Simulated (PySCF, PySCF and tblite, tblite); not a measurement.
# C₄H₇BF₂: a path driven as a shift of bonds, and NMR exchange, part 2 of 2

PySCF and tblite. Atoms count from 0.

### 9 Shieldings, start: PBE0/pcSseg-1

Job settings and geometry (Å):

```
{"job": {"kind": "nmr", "xc": "PBE0", "basis": "pcSseg-1", "pop": false}, "charge": 0, "multiplicity": 1}
C     -0.626851     1.297969    -1.049077
C     -0.458935     0.350259    -0.141743
C     -1.397416    -0.805052     0.015187
C      0.722584     0.359091     0.809801
B      1.853593    -0.611418     0.282013
F      3.024347    -0.187915    -0.148623
F      1.704058    -1.919142     0.200086
H     -1.463564     1.289388    -1.726161
H      0.059930     2.120766    -1.149703
H     -0.852433    -1.744998    -0.051261
H     -1.878021    -0.768655     0.992685
H     -2.167037    -0.787412    -0.751424
H      1.106928     1.373958     0.904952
H      0.372138     0.032688     1.791100
```

What it wrote:

```text
coarse grid: 11944 points
cycle   1  E = -380.6979783712  dE =  7.405e-01  |g| = 6.818e-01  |ddm| = 3.236e+00
cycle   2  E = -380.6539156936  dE =  4.406e-02  |g| = 8.985e-01  |ddm| = 9.152e-01
cycle   3  E = -380.7833922788  dE = -1.295e-01  |g| = 7.598e-02  |ddm| = 5.056e-01
cycle   4  E = -380.7845387711  dE = -1.146e-03  |g| = 2.776e-02  |ddm| = 7.678e-02
cycle   5  E = -380.7846952939  dE = -1.565e-04  |g| = 1.149e-02  |ddm| = 2.887e-02
cycle   6  E = -380.7847255281  dE = -3.023e-05  |g| = 2.099e-03  |ddm| = 9.558e-03
cycle   7  E = -380.7847265960  dE = -1.068e-06  |g| = 2.510e-04  |ddm| = 2.065e-03
final grid: 116856 points
cycle   8  E = -380.8352211933  dE = -6.236e-05  |g| = 7.165e-03  |ddm| = 2.402e-02
cycle   9  E = -380.8352192114  dE =  1.982e-06  |g| = 7.652e-03  |ddm| = 1.222e-02
cycle  10  E = -380.8352339148  dE = -1.470e-05  |g| = 9.775e-04  |ddm| = 6.763e-03
cycle  11  E = -380.8352341255  dE = -2.107e-07  |g| = 2.879e-04  |ddm| = 9.562e-04
cycle  12  E = -380.8352341456  dE = -2.009e-08  |g| = 6.175e-05  |ddm| = 2.716e-04
cycle  13  E = -380.8352341465  dE = -8.993e-10  |g| = 1.845e-05  |ddm| = 7.454e-05
converged SCF energy = -380.8352341465

GIAO shielding tensors (ppm)
atom      isotropic    diamagn.    paramagn.     s11        s22        s33       span
  0 C       67.933     253.299    -185.366    -36.245     96.402    143.641    179.886
  1 C       39.371     261.751    -222.380    -80.830     40.901    158.040    238.870
  2 C      160.083     247.721     -87.638    142.656    150.821    186.773     44.117
  3 C      159.874     253.280     -93.406    145.301    152.924    181.396     36.096
  4 B       74.467     192.752    -118.285     53.872     80.027     89.504     35.632
  5 F      239.242     466.318    -227.075     71.471    294.769    351.488    280.016
  6 F      245.612     469.555    -223.943     73.226    296.621    366.989    293.763
  7 H       26.520      31.507      -4.987     23.552     25.245     30.763      7.211
  8 H       26.598      32.098      -5.500     23.496     25.148     31.149      7.653
  9 H       29.466      30.474      -1.008     24.844     29.742     33.811      8.967
 10 H       29.878      29.693       0.185     26.541     27.771     35.322      8.781
 11 H       29.833      30.551      -0.719     26.004     28.273     35.221      9.217
 12 H       29.571      32.035      -2.464     26.215     28.387     34.111      7.896
 13 H       30.022      31.341      -1.319     26.924     28.714     34.429      7.505
```

It took 14 s on 1 thread of Arm Neoverse V1, shared host; peak memory 0.79 GiB.

Key values: HOMO -7.32 eV, LUMO -0.11 eV; dipole 1.61 D.

### 10 Shieldings, saddle of leg 1: PBE0/pcSseg-1

Job settings and geometry (Å):

```
{"job": {"kind": "nmr", "xc": "PBE0", "basis": "pcSseg-1", "pop": false}, "charge": 0, "multiplicity": 1}
C      0.078028     0.793869    -1.096339
C     -0.418684     0.296313     0.136594
C     -1.505063    -0.721590     0.159083
C      0.524299     0.367490     1.194841
B      1.325823    -0.150629    -0.286729
F      2.531355     0.464359    -0.406885
F      1.368476    -1.484247    -0.543010
H     -0.464933     0.538331    -1.994204
H      0.526322     1.776289    -1.132052
H     -1.094851    -1.699011    -0.095925
H     -1.945816    -0.788500     1.151033
H     -2.274172    -0.477036    -0.569816
H      1.020487     1.304262     1.403699
H      0.328730    -0.219900     2.079711
```

What it wrote:

```text
coarse grid: 11944 points
cycle   1  E = -380.6505691763  dE =  9.476e-01  |g| = 7.213e-01  |ddm| = 3.287e+00
cycle   2  E = -380.5929273156  dE =  5.764e-02  |g| = 9.896e-01  |ddm| = 1.272e+00
cycle   3  E = -380.7424944613  dE = -1.496e-01  |g| = 8.194e-02  |ddm| = 7.396e-01
cycle   4  E = -380.7439383867  dE = -1.444e-03  |g| = 2.692e-02  |ddm| = 8.683e-02
cycle   5  E = -380.7441083217  dE = -1.699e-04  |g| = 5.385e-03  |ddm| = 2.751e-02
cycle   6  E = -380.7441126821  dE = -4.360e-06  |g| = 2.037e-03  |ddm| = 5.291e-03
final grid: 116856 points
cycle   7  E = -380.7905440453  dE = -5.764e-05  |g| = 7.884e-03  |ddm| = 2.986e-02
cycle   8  E = -380.7905400269  dE =  4.018e-06  |g| = 9.047e-03  |ddm| = 1.382e-02
cycle   9  E = -380.7905575610  dE = -1.753e-05  |g| = 1.008e-03  |ddm| = 7.813e-03
cycle  10  E = -380.7905577605  dE = -1.995e-07  |g| = 1.911e-04  |ddm| = 9.386e-04
cycle  11  E = -380.7905577674  dE = -6.940e-09  |g| = 5.115e-05  |ddm| = 1.824e-04
cycle  12  E = -380.7905577678  dE = -3.787e-10  |g| = 1.716e-05  |ddm| = 3.993e-05
converged SCF energy = -380.7905577678

GIAO shielding tensors (ppm)
atom      isotropic    diamagn.    paramagn.     s11        s22        s33       span
  0 C      115.937     258.918    -142.981     66.365    124.304    157.142     90.777
  1 C      -27.340     260.048    -287.387   -139.808   -109.128    166.917    306.725
  2 C      157.642     250.384     -92.742    136.605    146.969    189.351     52.746
  3 C      115.920     258.917    -142.998     66.201    124.285    157.273     91.072
  4 B      113.901     190.157     -76.256     87.924     92.387    161.392     73.468
  5 F      399.092     465.158     -66.066    286.218    329.399    581.661    295.442
  6 F      380.548     470.288     -89.740    338.789    352.197    450.659    111.869
  7 H       28.537      32.667      -4.130     25.751     27.523     32.336      6.585
  8 H       27.718      31.665      -3.947     24.825     26.510     31.819      6.994
  9 H       28.580      29.826      -1.246     24.864     28.617     32.259      7.394
 10 H       29.460      29.959      -0.499     25.199     28.409     34.771      9.572
 11 H       29.463      29.977      -0.514     25.201     28.420     34.767      9.566
 12 H       27.717      31.666      -3.950     24.828     26.503     31.820      6.992
 13 H       28.536      32.667      -4.132     25.753     27.521     32.334      6.581
```

Wall time 15 s (1 thread of Arm Neoverse V1, shared host); peak memory 0.81 GiB.

Key values: HOMO -7.28 eV, LUMO -1.58 eV; dipole 4.21 D.

### 11 Barriers, rates and exchange

Job settings and geometry (Å):

```
{"job": {"smiles": "C=C(C)CB(F)F", "charge": 0, "mult": 1, "motion": "shift", "what": "1,3-shift of an allyl metalloid", "atoms": [4, 3, 0], "drives": [{"terms": [["d", [4, 3], 1], ["d", [4, 0], -1]], "neg": true, "n": 14}], "study": "path", "level": {"kind": "nmr", "xc": "PBE0", "basis": "pcSseg-1"}, "fields": [400, 600, 700], "first": 2, "seed": 679, "refine": {"xc": "B3LYP", "basis": "def2-SVP"}, "kind": "path"}, "charge": 0, "multiplicity": 1}
C     -0.626851     1.297969    -1.049077
C     -0.458935     0.350259    -0.141743
C     -1.397416    -0.805052     0.015187
C      0.722584     0.359091     0.809801
B      1.853593    -0.611418     0.282013
F      3.024347    -0.187915    -0.148623
F      1.704058    -1.919142     0.200086
H     -1.463564     1.289388    -1.726161
H      0.059930     2.120766    -1.149703
H     -0.852433    -1.744998    -0.051261
H     -1.878021    -0.768655     0.992685
H     -2.167037    -0.787412    -0.751424
H      1.106928     1.373958     0.904952
H      0.372138     0.032688     1.791100
```

What it wrote:

```text
stationary points (kcal/mol above the start)
  n  kind          group   xTB      DFT    lowest mode
  0  minimum      C1       0.00     0.00      18.2
  1  saddle       Cs      21.23    28.04    -408.5
  2  minimum      C1       0.01     0.00      23.0

GFN2-xTB energies: T/K, barrier G, reaction G (kcal/mol), k forward, k back (1/s)
 150.00    20.61     0.04   2.92e-18   3.29e-18
 200.00    20.84     0.04   7.07e-11    7.9e-11
 250.00    21.07     0.05   1.99e-06   2.22e-06
 298.15    21.29     0.06    0.00154    0.00171
 350.00    21.53     0.07      0.263      0.293
 400.00    21.75     0.08       10.8       12.1
 500.00    22.20     0.11   2.07e+03    2.3e+03

PBE0/pcSseg-1 + D3(BJ) energies: T/K, barrier G, reaction G (kcal/mol), k forward, k back (1/s)
 150.00    27.43     0.03   3.42e-28   3.77e-28
 200.00    27.65     0.04   2.52e-18   2.77e-18
 250.00    27.88     0.05   2.19e-12   2.41e-12
 298.15    28.11     0.06   1.55e-08   1.71e-08
 350.00    28.34     0.07   1.46e-05   1.61e-05
 400.00    28.57     0.08    0.00205    0.00226
 500.00    29.01     0.10       2.17        2.4
```

Barriers by level (kcal/mol; entropies in cal/(mol K)). Zero-point and thermal terms come from xTB in every row. ΔG‡ leaves symmetry out; the rate counts one path; effective ΔG‡, where given, is the barrier that would give that rate by Eyring's equation alone:

```csv
level,ΔE‡,with zero-point,ΔH‡,ΔS‡,ΔG‡ (298 K),ΔE of reaction,k at 298 K (1/s),effective ΔG‡
GFN2-xTB,21.23,20.09,19.49,-6.1,21.29,0.01,0.0015,21.29
PBE0/pcSseg-1 + D3(BJ),28.04,26.91,26.30,-6.1,28.11,0.00,1.5e-08,28.11
```

Sites that the driver pairs across this motion, and where their lines would merge (no couplings; faster rotations or exchange between molecules can average them sooner):

```csv
nucleus,sites: shielding (ppm),proton frequency (MHz),spread (Hz),coalescence (K),lines at 298 K
$^{13}$C,C0: 67.9; C3: 159.9,400,9249,740,2
$^{13}$C,C0: 67.9; C3: 159.9,600,13874,756,2
$^{13}$C,C0: 67.9; C3: 159.9,700,16186,762,2
$^{1}$H,H7: 26.52; H13: 30.02,400,1401,674,2
$^{1}$H,H7: 26.52; H13: 30.02,600,2101,687,2
$^{1}$H,H7: 26.52; H13: 30.02,700,2452,692,2
$^{1}$H,H8: 26.60; H12: 29.57,400,1189,668,2
$^{1}$H,H8: 26.60; H12: 29.57,600,1784,682,2
$^{1}$H,H8: 26.60; H12: 29.57,700,2082,687,2
```

### 12 Outcome

What follows sums up all 2 parts.

| quantity | value |
| --- | --- |
| barrier (PBE0/pcSseg-1 + D3(BJ)) | ΔE‡ 28.0, ΔG‡(298 K) 28.1 kcal/mol |
| barrier (GFN2-xTB) | ΔE‡ 21.2 kcal/mol |
| rate at 298 K | 1.5e-08 s⁻¹ |
| end of the path | the start, renumbered or mirrored |
| coalescence of $^{13}$C C0 | 762 K at 700 MHz |
| stages that failed or stayed incomplete | 2 |

DFT puts the top 28.0 kcal/mol above the start (xTB: 21.2); the rate from the DFT barrier is 1.5e-08 s⁻¹ at 298 K. An error of 1.4 kcal/mol changes that rate tenfold. The $^{13}$C lines of C0 and its partners, 16186 Hz apart at 700 MHz, merge at 762 K, so by this path alone the exchange at 298 K is slow for them; other paths were not followed. The DFT refinement failed, so xTB geometries stand.
